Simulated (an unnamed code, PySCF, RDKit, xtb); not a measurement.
# CH4BLiSi: a search for the lowest isomer, part 2 of 2

Task: start from the formula CH4BLiSi, draw up candidate structures, narrow them down in stages, and characterise the one that lies lowest at 298.15 K.

xtb, the unnamed code and PySCF; isolated molecules. The steps go on from the part before.

## (10) c898a at CCSD(T)/def2-TZVP

Contents of input.yaml:

```yaml
crystal:
  periodic: [false, false, false]
  atoms:
    - {symbol: C, position_ang: [0.681580, -0.874547, 1.710611]}
    - {symbol: B, position_ang: [0.787903, -2.095412, 1.166667]}
    - {symbol: Li, position_ang: [-1.229579, -1.094522, 2.172285]}
    - {symbol: Si, position_ang: [0.552230, 0.751049, 2.431455]}
    - {symbol: H, position_ang: [1.339508, 1.025824, 3.668017]}
    - {symbol: H, position_ang: [-0.915305, 0.850707, 2.898907]}
    - {symbol: H, position_ang: [0.718827, 1.925612, 1.527549]}
    - {symbol: H, position_ang: [0.866241, -3.170309, 0.692182]}
basis:
  gaussian: {orbitals: def2-TZVP}
magnetization: {spin_polarized: false, initial_magnetization: 0}
correlation: {method: ccsd_t, frozen_orbitals: {Li: 0, B: 1, C: 1, Si: 5, H: 0}}
```

Run with:

```console
dft run input.yaml --threads 1 --pin off --max-ram 2610MiB --events-out events.jsonl --progress --plain --runs-dir runs
```

The program printed (excerpt; [...] marks lines left out):

```text
Warning: RAYON_NUM_THREADS=1 ignored (pool sized by the plan → 1); use --threads N
Functional definition: HF
  name "HF"
[...]
962 factors; integrals over basis functions are off by at most 1.1e-3 eV
[...]
mean field -9830.28144627 eV, -361.2561799462 hartree, gradient 3.9e-6 eV, S^2 0.000000; 0 other end points of the search recorded, 0 dependent functions left out
7 core orbitals not correlated: weight in the atoms' cores, before any rotation towards them, 1.000 or more for the frozen orbitals, at most 0.000 for the correlated occupied ones
reference -9830.28144627 eV, -361.2561799462 hartree; 9, 9 occupied and 121, 121 virtual orbitals, 962 factors
second order -11.41702420 eV of doubles, -0.00000000 eV of singles
cycle   1  -11.96263717 eV  change   -5.5e-1 eV  update   9.1e-2
[...]
cycle   9  -12.43144741 eV  change   -6.6e-7 eV  update   1.8e-5
perturbative correction -0.57284210 eV, -0.0210515588 hartree
Total energy: -9843.28573577 eV, -361.7340787710 hartree
```

Wall time 18 s (1 thread of Arm Neoverse V1, shared host); peak memory 0.77 GiB.

For c214b the log finds that unrestricted Hartree-Fock orbitals lie lower, a sign to watch the closed-shell reference there.

## (11) The ranking

Energies in kcal/mol from c898a; G adds the thermal terms to the CCSD(T)/def2-TZVP energy.

```tsv
label	SMILES	spin	B3LYP/6-31G*	HF/def2-TZVP	MP2/def2-TZVP	CCSD(T)/def2-TZVP	G	share at equilibrium	T1
c898a	[H]1[SiH2][C]2[BH][Li]12 ‡	singlet	0.0	0.0	0.0	0.0	0.0	100.0 %	0.014
c396a	[H]1[Li]2[SiH][CH][BH]12 ‡	singlet	-0.5	3.9	6.7	3.8	4.8	< 0.1 %	0.013
c214b	[H]1[Li]23[H][B]12[CH2][Si]3 ‡	singlet	7.1	19.1	13.1	9.5	13.0	< 0.1 %	0.015
```

‡ marks the bonded skeleton alone, with all bonds drawn single: no Lewis structure was assigned that passes a check against the bond lengths.

Lowest found: c898a, `[H]1[SiH2][C]2[BH][Li]12` ‡, a singlet of point group Cs. Bond lengths: C1–B2 1.341 Å, C1–Li3 1.978 Å, C1–Si4 1.783 Å, Si4–H5 1.491 Å, Si4–H6 1.543 Å, Si4–H7 1.491 Å, B2–H8 1.178 Å. Angles: B2–C1–Li3 94.0°, B2–C1–Si4 179.6°, Li3–C1–Si4 86.4°, C1–B2–H8 179.2°, C1–Si4–H5 117.7°, C1–Si4–H6 104.5°, C1–Si4–H7 117.7°, H5–Si4–H6 103.8°, H5–Si4–H7 107.4°, H6–Si4–H7 103.8°.

```xyz
8

C     0.6816   -0.8745    1.7106
B     0.7879   -2.0954    1.1667
Li   -1.2296   -1.0945    2.1723
Si    0.5522    0.7510    2.4315
H     1.3395    1.0258    3.6680
H    -0.9153    0.8507    2.8989
H     0.7188    1.9256    1.5275
H     0.8662   -3.1703    0.6922
```

‡ marks the bonded skeleton alone, with all bonds drawn single: no Lewis structure was assigned that passes a check against the bond lengths.

## (12) Density, orbitals and dipole (PBE0/def2-TZVPD)

input.yaml, as its differences from that of step 10:

```diff
@@ -12,4 +12,4 @@
 basis:
-  gaussian: {orbitals: def2-TZVP}
-magnetization: {spin_polarized: false, initial_magnetization: 0}
-correlation: {method: ccsd_t, frozen_orbitals: {Li: 0, B: 1, C: 1, Si: 5, H: 0}}
+  gaussian: {orbitals: def2-TZVPD}
+output: {forces: true, orbitals: {seedname: orbitals}}
+hamiltonian: {xc: pbe0}
```

Run with:

```console
dft run input.yaml --threads 1 --pin off --max-ram 2610MiB --events-out events.jsonl --progress --plain --runs-dir runs
```

The program printed (excerpt; [...] marks lines left out):

```text
Warning: RAYON_NUM_THREADS=1 ignored (pool sized by the plan → 1); use --threads N
Functional definition: PBE0
  name "PBE0"
[...]
1004 factors; their error is unknown
[...]
mean field -9854.24677216 eV, -362.1368894287 hartree, gradient 4.9e-5 eV, S^2 0.000000; 0 other end points of the search recorded, 0 dependent functions left out
[...]
reference -9854.24681853 eV, -362.1368911324 hartree; 16, 16 occupied and 154, 154 virtual orbitals, 1004 factors
Total energy: -9854.24681853 eV, -362.1368911324 hartree
Atom 0 at     0.681580    -0.874547     1.710611 Å, force    -0.000202    -0.122923    -0.051595 eV/Å
Atom 1 at     0.787903    -2.095412     1.166667 Å, force    -0.010835     0.326331     0.140284 eV/Å
Atom 2 at    -1.229579    -1.094522     2.172285 Å, force     0.099483     0.084823     0.006831 eV/Å
Atom 3 at     0.552230     0.751049     2.431455 Å, force    -0.064730    -0.145461    -0.042338 eV/Å
Atom 4 at     1.339508     1.025824     3.668017 Å, force    -0.014794    -0.039148    -0.026048 eV/Å
Atom 5 at    -0.915305     0.850707     2.898907 Å, force     0.016115    -0.026204    -0.015733 eV/Å
Atom 6 at     0.718827     1.925612     1.527549 Å, force    -0.008429    -0.048445    -0.004028 eV/Å
Atom 7 at     0.866241    -3.170309     0.692182 Å, force    -0.016609    -0.028973    -0.007373 eV/Å
Dipole moment:    -1.042348    -0.201106     0.217689 e Å
```

Run time: 6.3 s. Hardware: 1 thread of Arm Neoverse V1, shared host.

## (13) Frequencies after a tight-binding relaxation (GFN2-xTB)

Contents of start.xyz:

```xyz
8
c898a
C      0.681580    -0.874547     1.710611
B      0.787903    -2.095412     1.166667
Li    -1.229579    -1.094522     2.172285
Si     0.552230     0.751049     2.431455
H      1.339508     1.025824     3.668017
H     -0.915305     0.850707     2.898907
H      0.718827     1.925612     1.527549
H      0.866241    -3.170309     0.692182
```

Run with:

```console
xtb start.xyz --gfn 2 --ohess tight
```

The program printed (excerpt; [...] marks lines left out):

```text
* xtb version 6.7.1
[...]
          :  # basis functions                  26          :
[...]
          :  # electrons                        16          :
[...]
          :  Hamiltonian                  GFN2-xTB          :
[...]
          :  net charge                          0          :
          :  unpaired electrons                  0          :
[...]
   *** convergence criteria satisfied after 14 iterations ***
[...]
   *** GEOMETRY OPTIMIZATION CONVERGED AFTER 16 ITERATIONS ***
[...]
   *** convergence criteria satisfied after 3 iterations ***
[...]
         ::                     SUMMARY                     ::
         :::::::::::::::::::::::::::::::::::::::::::::::::::::
         :: total energy              -7.325182551113 Eh    ::
         :: gradient norm              0.000346299709 Eh/a0 ::
         :: HOMO-LUMO gap              2.604192784361 eV    ::
         ::.................................................::
         :: SCC energy                -7.442178756598 Eh    ::
         :: -> isotropic ES            0.058635871277 Eh    ::
         :: -> anisotropic ES          0.011726854602 Eh    ::
         :: -> anisotropic XC          0.000274138008 Eh    ::
         :: -> dispersion             -0.004356855970 Eh    ::
         :: repulsion energy           0.116996205484 Eh    ::
         :: add. restraining           0.000000000000 Eh    ::
         :: total charge               0.000000000000 e     ::
         :::::::::::::::::::::::::::::::::::::::::::::::::::::
[...]
         8        2.0000           -0.3069913              -8.3537 (HOMO)
         9                         -0.2112890              -5.7495 (LUMO)
[...]
     #   Z          covCN         q      C6AA      α(0)
     1   6          2.552    -0.355    38.278    10.112
     2   5          2.650     0.080    20.484     7.627
     3   3          1.654     0.436    35.494    18.019
     4  14          3.709     0.419    99.137    19.066
     5   1          0.914    -0.155     7.974     4.417
     6   1          0.907    -0.182     9.577     4.841
     7   1          0.915    -0.155     7.974     4.417
     8   1          0.942    -0.087     5.128     3.540
[...]
          | TOTAL ENERGY               -7.325182551117 Eh   |
          | TOTAL ENTHALPY             -7.278784881326 Eh   |
          | TOTAL FREE ENERGY          -7.316021969127 Eh   |
          | GRADIENT NORM               0.000346235655 Eh/α |
[...]
```

## (14) Electronic excitations (TD-B3LYP/def2-SVPD)

An in-house driver calls PySCF's response routines at TD-B3LYP/def2-SVPD; it has no typed input.

The program printed:

```text
coarse grid: 7352 points
cycle   1  E = -362.0542286318  dE =  1.942e-01  |g| = 6.641e-01  |ddm| = 4.990e+00
cycle   2  E = -361.6621146741  dE =  3.921e-01  |g| = 1.201e+00  |ddm| = 2.640e+00
cycle   3  E = -362.1760321295  dE = -5.139e-01  |g| = 1.699e-01  |ddm| = 1.939e+00
cycle   4  E = -362.1826472453  dE = -6.615e-03  |g| = 1.003e-01  |ddm| = 4.678e-01
cycle   5  E = -362.1863031258  dE = -3.656e-03  |g| = 1.062e-02  |ddm| = 1.859e-01
cycle   6  E = -362.1863452723  dE = -4.215e-05  |g| = 2.015e-03  |ddm| = 2.683e-02
cycle   7  E = -362.1863469042  dE = -1.632e-06  |g| = 3.461e-04  |ddm| = 4.051e-03
final grid: 66680 points
cycle   8  E = -362.2318703269  dE = -2.661e-05  |g| = 5.496e-03  |ddm| = 6.974e-02
cycle   9  E = -362.2318428230  dE =  2.750e-05  |g| = 1.112e-02  |ddm| = 1.881e-02
cycle  10  E = -362.2318788118  dE = -3.599e-05  |g| = 1.047e-03  |ddm| = 1.237e-02
cycle  11  E = -362.2318791772  dE = -3.654e-07  |g| = 2.722e-04  |ddm| = 2.451e-03
cycle  12  E = -362.2318792042  dE = -2.707e-08  |g| = 6.725e-05  |ddm| = 6.720e-04
cycle  13  E = -362.2318792059  dE = -1.710e-09  |g| = 1.213e-05  |ddm| = 1.432e-04
cycle  14  E = -362.2318792060  dE = -7.060e-11  |g| = 1.343e-06  |ddm| = 3.009e-05
converged SCF energy = -362.2318792060

Static polarisability (au): isotropic 71.964, principal 58.306 62.326 95.260

Singlet excitations
state   eV       nm        f      main configurations
  1   3.2966    376.1   0.01554   H->L 0.98
  2   3.7741    328.5   0.01834   H-1->L 0.98
  3   4.5900    270.1   0.00071   H->L+2 0.87
  4   4.9068    252.7   0.03035   H->L+1 0.74, H-1->L+2 0.09
  5   5.0191    247.0   0.00367   H-1->L+2 0.40, H->L+3 0.35, H->L+1 0.21
  6   5.0567    245.2   0.00284   H-1->L+1 0.83, H-1->L+3 0.16
  7   5.3482    231.8   0.02103   H->L+4 0.72, H-1->L+3 0.09, H->L+2 0.08
  8   5.4073    229.3   0.00032   H-1->L+3 0.72, H-1->L+1 0.14, H->L+4 0.11

Triplet excitations (Tamm-Dancoff, eV): 3.2352 3.4992 4.1922
```

The roots found:

```tsv
excited state	energy (eV)	strength
1	3.297	0.0155
2	3.774	0.0183
3	4.590	0.0007
4	4.907	0.0303
5	5.019	0.0037
6	5.057	0.0028
7	5.348	0.0210
8	5.407	0.0003
```

## (15) NMR shieldings (GIAO PBE0/pcSseg-1)

An in-house driver calls PySCF's response routines at GIAO PBE0/pcSseg-1; it has no typed input.

The program printed:

```text
coarse grid: 7352 points
cycle   1  E = -361.9520649234  dE =  2.031e-01  |g| = 6.308e-01  |ddm| = 2.405e+00
cycle   2  E = -361.7124447648  dE =  2.396e-01  |g| = 1.023e+00  |ddm| = 1.546e+00
cycle   3  E = -362.0608679476  dE = -3.484e-01  |g| = 1.506e-01  |ddm| = 1.140e+00
cycle   4  E = -362.0667546861  dE = -5.887e-03  |g| = 6.718e-02  |ddm| = 1.812e-01
cycle   5  E = -362.0683335556  dE = -1.579e-03  |g| = 5.742e-03  |ddm| = 7.347e-02
cycle   6  E = -362.0683442426  dE = -1.069e-05  |g| = 1.075e-03  |ddm| = 7.986e-03
cycle   7  E = -362.0683446565  dE = -4.139e-07  |g| = 2.026e-04  |ddm| = 1.487e-03
final grid: 66680 points
cycle   8  E = -362.0803922925  dE = -2.752e-05  |g| = 5.944e-03  |ddm| = 2.281e-02
cycle   9  E = -362.0803752689  dE =  1.702e-05  |g| = 9.850e-03  |ddm| = 1.342e-02
cycle  10  E = -362.0804021484  dE = -2.688e-05  |g| = 1.370e-03  |ddm| = 7.961e-03
cycle  11  E = -362.0804027660  dE = -6.175e-07  |g| = 3.022e-04  |ddm| = 1.530e-03
cycle  12  E = -362.0804027973  dE = -3.130e-08  |g| = 4.115e-05  |ddm| = 3.265e-04
cycle  13  E = -362.0804027978  dE = -5.226e-10  |g| = 6.895e-06  |ddm| = 5.720e-05
converged SCF energy = -362.0804027978

GIAO shielding tensors (ppm)
atom      isotropic    diamagn.    paramagn.     s11        s22        s33       span
  0 C      123.591     263.315    -139.723     55.224     71.884    243.666    188.442
  1 B       74.448     205.222    -130.773     21.706     24.789    176.850    155.144
  2 Li      87.006     101.555     -14.549     79.265     81.089    100.664     21.399
  3 Si     455.683     879.071    -423.388    413.054    452.137    501.858     88.803
  4 H       26.435      26.741      -0.306     23.077     24.202     32.026      8.948
  5 H       27.043      28.474      -1.432     24.441     24.547     32.139      7.699
  6 H       26.435      28.659      -2.224     23.078     24.202     32.026      8.948
  7 H       29.148      30.104      -0.956     26.325     26.473     34.647      8.322
```

Isotropic shieldings (absolute, not shifts):

```tsv
atoms	shielding (ppm)
C1	123.6
B2	74.4
Li3	87.0
Si4	455.7
H5	26.43
H6	27.04
H7	26.44
H8	29.15
```

## (16) The cation at the same geometry (PBE0/def2-TZVPD)

Contents of input.yaml:

```yaml
crystal:
  periodic: [false, false, false]
  atoms:
    - symbol: C
      position_ang: [0.681580, -0.874547, 1.710611]
    - symbol: B
      position_ang: [0.787903, -2.095412, 1.166667]
    - symbol: Li
      position_ang: [-1.229579, -1.094522, 2.172285]
    - symbol: Si
      position_ang: [0.552230, 0.751049, 2.431455]
    - symbol: H
      position_ang: [1.339508, 1.025824, 3.668017]
    - symbol: H
      position_ang: [-0.915305, 0.850707, 2.898907]
    - symbol: H
      position_ang: [0.718827, 1.925612, 1.527549]
    - symbol: H
      position_ang: [0.866241, -3.170309, 0.692182]
basis:
  gaussian:
    orbitals: def2-TZVPD
magnetization:
  spin_polarized: true
  initial_magnetization: 1
total_charge: 1
hamiltonian:
  xc: pbe0
```

Run with:

```console
dft run input.yaml --threads 1 --pin off --max-ram 2610MiB --events-out events.jsonl --progress --plain --runs-dir runs
```

The program printed:

```text
Warning: RAYON_NUM_THREADS=1 ignored (pool sized by the plan → 1); use --threads N
[... 2 set-up lines as earlier in the session ...]
  parameter a = 0.25
  parameter kappa = 0.804
  parameter beta = 0.06672455060314922
  exchange = (1 - a)*pbe_x(kappa = kappa, mu = beta*pi^2/3) + a*exact_x
  correlation = pbe_c(beta = beta)
1004 factors; their error is unknown
mean field evaluation 1: about -9825.8466 eV, gradient 6.1e1 eV
mean field evaluation 2: about -9764.6559 eV, gradient 9.4e1 eV
mean field evaluation 4: about -9844.3705 eV, gradient 1.6e1 eV
mean field evaluation 8: about -9846.2906 eV, gradient 9.3e-2 eV
mean field evaluation 16: about -9846.2956 eV, gradient 2.5e-4 eV
mean field evaluation 32: about -9846.1855 eV, gradient 9.3e-1 eV
mean field -9846.29561690 eV, -361.8446898621 hartree, gradient 1.1e-5 eV, S^2 0.754050; 2 other end points of the search recorded, 0 dependent functions left out
reference -9846.29565570 eV, -361.8446912879 hartree; 16, 15 occupied and 154, 155 virtual orbitals, 1004 factors
Total energy: -9846.29565570 eV, -361.8446912879 hartree
```

Run time: 16 s. Hardware: 1 thread of Arm Neoverse V1, shared host.

Difference from the parent: 7.95 eV.

## (17) The anion at the same geometry (PBE0/def2-TZVPD)

Contents of input.yaml:

```yaml
crystal:
  periodic: [false, false, false]
  atoms:
    - {symbol: C, position_ang: [0.681580, -0.874547, 1.710611]}
    - {symbol: B, position_ang: [0.787903, -2.095412, 1.166667]}
    - {symbol: Li, position_ang: [-1.229579, -1.094522, 2.172285]}
    - {symbol: Si, position_ang: [0.552230, 0.751049, 2.431455]}
    - {symbol: H, position_ang: [1.339508, 1.025824, 3.668017]}
    - {symbol: H, position_ang: [-0.915305, 0.850707, 2.898907]}
    - {symbol: H, position_ang: [0.718827, 1.925612, 1.527549]}
    - {symbol: H, position_ang: [0.866241, -3.170309, 0.692182]}
basis:
  gaussian:
    orbitals: def2-TZVPD
total_charge: -1
magnetization:
  spin_polarized: true
  initial_magnetization: 1
hamiltonian:
  xc: pbe0
scf:
  lower_state_search: off
```

Run with:

```console
dft run input.yaml --threads 1 --pin off --max-ram 2610MiB --events-out events.jsonl --progress --plain --runs-dir runs
```

The program printed (excerpt; [...] marks lines left out):

```text
Warning: RAYON_NUM_THREADS=1 ignored (pool sized by the plan → 1); use --threads N
[... 2 set-up lines as earlier in the session ...]
[...]
1004 factors; their error is unknown
[...]
mean field -9854.68816966 eV, -362.1531104874 hartree, gradient 6.1e-6 eV, S^2 0.750290; 0 other end points of the search recorded, 0 dependent functions left out
reference -9854.68823383 eV, -362.1531128457 hartree; 17, 16 occupied and 153, 154 virtual orbitals, 1004 factors
Total energy: -9854.68823383 eV, -362.1531128457 hartree
Checks for a lower state left out: stability, starts, cluster_reference, orbital_swaps, neighbouring_geometries, increment
```

Wall time 6.3 s (1 thread of Arm Neoverse V1, shared host).

Parent less the species with the added electron: 0.44 eV.

## (18) The triplet at the same geometry (PBE0/def2-TZVPD)

Contents of input.yaml:

```yaml
crystal:
  periodic: [false, false, false]
  atoms:
    - symbol: C
      position_ang: [0.681580, -0.874547, 1.710611]
    - symbol: B
      position_ang: [0.787903, -2.095412, 1.166667]
    - symbol: Li
      position_ang: [-1.229579, -1.094522, 2.172285]
    - symbol: Si
      position_ang: [0.552230, 0.751049, 2.431455]
    - symbol: H
      position_ang: [1.339508, 1.025824, 3.668017]
    - symbol: H
      position_ang: [-0.915305, 0.850707, 2.898907]
    - symbol: H
      position_ang: [0.718827, 1.925612, 1.527549]
    - symbol: H
      position_ang: [0.866241, -3.170309, 0.692182]
basis:
  gaussian: {orbitals: def2-TZVPD}
magnetization: {spin_polarized: true, initial_magnetization: 2}
hamiltonian: {xc: pbe0}
```

Run with:

```console
dft run input.yaml --threads 1 --pin off --max-ram 2610MiB --events-out events.jsonl --progress --plain --runs-dir runs
```

The program printed (excerpt; [...] marks lines left out):

```text
Warning: RAYON_NUM_THREADS=1 ignored (pool sized by the plan → 1); use --threads N
[... 7 set-up lines as earlier in the session ...]
1004 factors; their error is unknown
mean field evaluation 1: about -9837.0678 eV, gradient 4.8e1 eV
mean field evaluation 2: about -9772.2951 eV, gradient 9.0e1 eV
mean field evaluation 4: about -9850.3610 eV, gradient 7.6e0 eV
mean field evaluation 8: about -9850.8355 eV, gradient 1.1e-1 eV
mean field evaluation 16: about -9850.8413 eV, gradient 1.8e-3 eV
mean field evaluation 32: about -9850.8185 eV, gradient 1.0e0 eV
mean field evaluation 64: about -9850.8011 eV, gradient 3.8e-1 eV
mean field -9850.84126840 eV, -362.0117394736 hartree, gradient 9.9e-6 eV, S^2 2.003944; 5 other end points of the search recorded, 0 dependent functions left out
reference -9850.84131598 eV, -362.0117412221 hartree; 17, 15 occupied and 153, 155 virtual orbitals, 1004 factors
Total energy: -9850.84131598 eV, -362.0117412221 hartree
```

Run time: 1.7 min. Hardware: 1 thread of Arm Neoverse V1, shared host; peak memory 0.51 GiB.

It lies 3.41 eV above the singlet.

## (19) Stability of the closed-shell solution (PBE0/def2-SVP)

start.xyz, as its differences from that of step 13:

```diff
@@ -1,3 +1,3 @@
 8
-c898a
+
 C      0.681580    -0.874547     1.710611
```

Contents of calc.py:

```python
from pyscf import gto, dft

mol = gto.M(
    atom='start.xyz',
    max_memory=1860,
    basis='def2-svp',
    charge=0,
    verbose=3,
)

calc0 = dft.RKS(mol, xc='pbe0')
calc0 = calc0.density_fit(auxbasis='def2-universal-jkfit')
calc0.max_cycle = 100
calc0.grids.level = 3
calc0.kernel()
if not calc0.converged:
    calc0 = calc0.newton().run(calc0.mo_coeff, calc0.mo_occ)

e_final = calc0.e_tot
print('Final energy', e_final)
mo_i, mo_e, stable_i, stable_e = calc0.stability(internal=True, external=True, return_status=True)
print('stable: internal', stable_i, 'external', stable_e)
```

Run with:

```console
OMP_NUM_THREADS=1 python calc.py
```

The program printed:

```text
converged SCF energy = -361.956752220369
Final energy -361.95675222036857
<class 'pyscf.df.df_jk.DFRKS'> wavefunction is stable in the internal stability analysis
<class 'pyscf.df.df_jk.DFRKS'> wavefunction is stable in the real -> complex stability analysis
<class 'pyscf.df.df_jk.DFRKS'> wavefunction is stable in the RHF/RKS -> UHF/UKS stability analysis
stable: internal True external True
```

## (20) What came out

What follows sums up all 2 parts.

| quantity | value |
| --- | --- |
| lowest structure found | [H]1[SiH2][C]2[BH][Li]12 ‡, singlet, Cs |
| next finalist | [H]1[Li]2[SiH][CH][BH]12 ‡, singlet, 4.8 kcal/mol higher in G |
| share at equilibrium, among the finalists | 100.0 % |
| funnel | 137 starts, 73 minima at GFN2-xTB, 18 screening runs, 6 relaxed, 3 ranked |
| harmonic wavenumbers, lowest and highest (B3LYP/6-31G*) | 175 and 2840 cm⁻¹ |
| rotational constants, same geometry | 0.5803, 0.1553, 0.1279 cm⁻¹ |
| dipole moment (PBE0/def2-TZVPD) | 5.21 D |
| HOMO energy (PBE0/def2-TZVPD) | -6.01 eV |
| LUMO energy (PBE0/def2-TZVPD) | -1.30 eV |
| HOMO–LUMO gap (PBE0/def2-TZVPD) | 4.71 eV |
| lowest excitation (TD-B3LYP/def2-SVPD) | 3.30 eV (f = 0.016) |
| strongest of the states computed, same level | 4.91 eV (f = 0.030) |
| lowest triplet excitation, same level, Tamm-Dancoff | 3.24 eV |
| vertical ionisation energy | 7.95 eV |
| vertical electron affinity | 0.44 eV |
| vertical triplet less singlet | +3.41 eV |

**Reading.** `[H]1[SiH2][C]2[BH][Li]12` ‡ comes out lowest. Among the finalists first place is clear (4.8 kcal/mol); structures outside the list aren't covered. HF/def2-TZVP and MP2/def2-TZVP already put its bonding pattern lowest among the structures in one piece; B3LYP/6-31G* favours the singlet [H]1[Li]2[SiH][CH][BH]12 ‡. The search is not exhaustive (a finite list of starts, one conformer a finalist), so a lower isomer can't be ruled out. Patterns outside the rules of the enumeration were met only by chance. Bonds to the alkali or alkaline-earth atom are largely ionic, and its place along soft bends is ill-defined.

‡ marks the bonded skeleton alone, with all bonds drawn single: no Lewis structure was assigned that passes a check against the bond lengths.
